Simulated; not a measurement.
# Yb2Ti: a trial structure relaxed

The task: take a trial cell of Yb2Ti to zero force and stress.

Program: an electronic-structure code. Level of theory: DFT PBE, scalar-relativistic, plane waves, PAW. These are calculated values, not measurements.

## (1) Starting point

It takes space group P4/mmm (No. 123, tetragonal). The conventional cell has a = 4.402 Å, b = 4.402 Å, c = 2.900 Å, α = 90.00°, β = 90.00°, γ = 90.00°. Yb (site symmetry mmm) is surrounded by 4 Ti at 2.64 Å and 2 Yb at 2.90 Å. Around Ti (site symmetry 4/mmm) lie 8 Yb at 2.64 Å and 2 Ti at 2.90 Å.

Structure file:

```
Yb Ti
1.0
     4.40224    0.00000    0.00000
     0.00000    4.40224    0.00000
     0.00000    0.00000    2.90001
Yb Ti
2 1
Cartesian
  0.0000 2.2011 1.4500
  2.2011 0.0000 1.4500
  0.0000 0.0000 0.0000
```

A structure generator made this guess: species swapped into a database cell of Hg2Rh (P4/mmm, No. 123), with Yb on the Hg sites and Ti on the Rh sites. The dimensions are guesses.

## (2) Probe: one point on a coarse mesh

input.yaml

```yaml
crystal:
  lattice:
    - [4.40224388, 0.0, 0.0]
    - [0.0, 4.40224388, 0.0]
    - [0.0, 0.0, 2.9000058]
  atoms:
    - { symbol: Yb, position: [0.0, 0.5, 0.5] }
    - { symbol: Yb, position: [0.5, 0.0, 0.5] }
    - { symbol: Ti, position: [0.0, 0.0, 0.0] }
basis:
  ecutwfc: 420
kpoints:
  mp_grid: { grid: [4, 4, 6] }
hamiltonian:
  xc: pbe
scf:
  occupations: { method: gaussian, width: 0.1 }
  lower_state_search: "off"
output:
  forces: true
  stress: true
  eigenvalues: true
```

On the command line:

```bash
$ dft run input.yaml --threads 1 --pin off --max-ram 2560MiB --backend cpu --events-out ev --progress --plain --runs-dir out
```

Standard output, cut to the lines that bear on the results:

```text
Warning: RAYON_NUM_THREADS=1 ignored (pool sized by the plan → 1); use --threads N
[...]
Pseudopotentials: kind: paw
Pseudopotential: Yb, paw, valence charge 24, recommended cutoff 420 eV (normal), Yb.paw
Pseudopotential: Ti, paw, valence charge 12, recommended cutoff 420 eV (normal), Ti.paw
Functional definition: PBE
[...]
Crystal: 3 atoms, lattice volume = 56.201 Å³
Basis set: ecut = 420 eV, 1089 PW (Γ), exchange–correlation on 60×60×40 points (8 copies of the dense FFT grid, shifted against one another)
Bands: 36, of which v1, the nominal top of the filled ones, is band 30 counted from 1 (29 counted from 0)
Symmetry: 16 space group operations
Space group: P4/mmm (ITA 123), of the structure as read, at distance tolerance 3.8e-5 Å
[...]
SCF iter   8: F=-30085.451560 eV  HF=-30085.451560 eV  |F-HF|=1.60e-8  |Δ(HF+E_count)|=   7.05e-8  Δρ=7.56e-6  dr2=3.10e-8  ethr=1.67e-10  ⟨swp⟩=11.2  Hψ=4586  notcnv=0
[...]
SCF converged after 8 iterations
Free energy (F): -30085.451560 eV
[...]
E sigma→0 (E₀):  -30085.442454 eV
Entropy (-TS):   -0.018213 eV (-6.071 meV/atom)
Fermi energy:    18.241973 eV
[...]
--- Forces (eV/Å), atoms counted from 1 ---
  atom   1  Yb     0.00000000     0.00000000     0.00000000
  atom   2  Yb     0.00000000    -0.00000000     0.00000000
  atom   3  Ti     0.00000000     0.00000000     0.00000000
[...]
--- Stress (GPa, compression-positive) ---
       34.543874       0.000000       0.000000
        0.000000      34.543874       0.000000
        0.000000       0.000000      29.251742
  P = ⅓ Tr σ = 32.7798 GPa (327.798 kbar)
--- Band table (eV; the first three rows and the last of 24) ---
[...]
```

Run time: 3.2 s. Hardware: 1 thread of Intel Xeon Platinum 8259CL at 2.50GHz (Skylake/Cascade Lake), shared host; peak memory 0.4 GiB.

The probe gives pressure 32.8 GPa, largest force 0.00 eV/Å, gap on this mesh none (metal). A guess like this is first relaxed loosely on the coarse mesh.

(Part 1 of 3 ends here.)
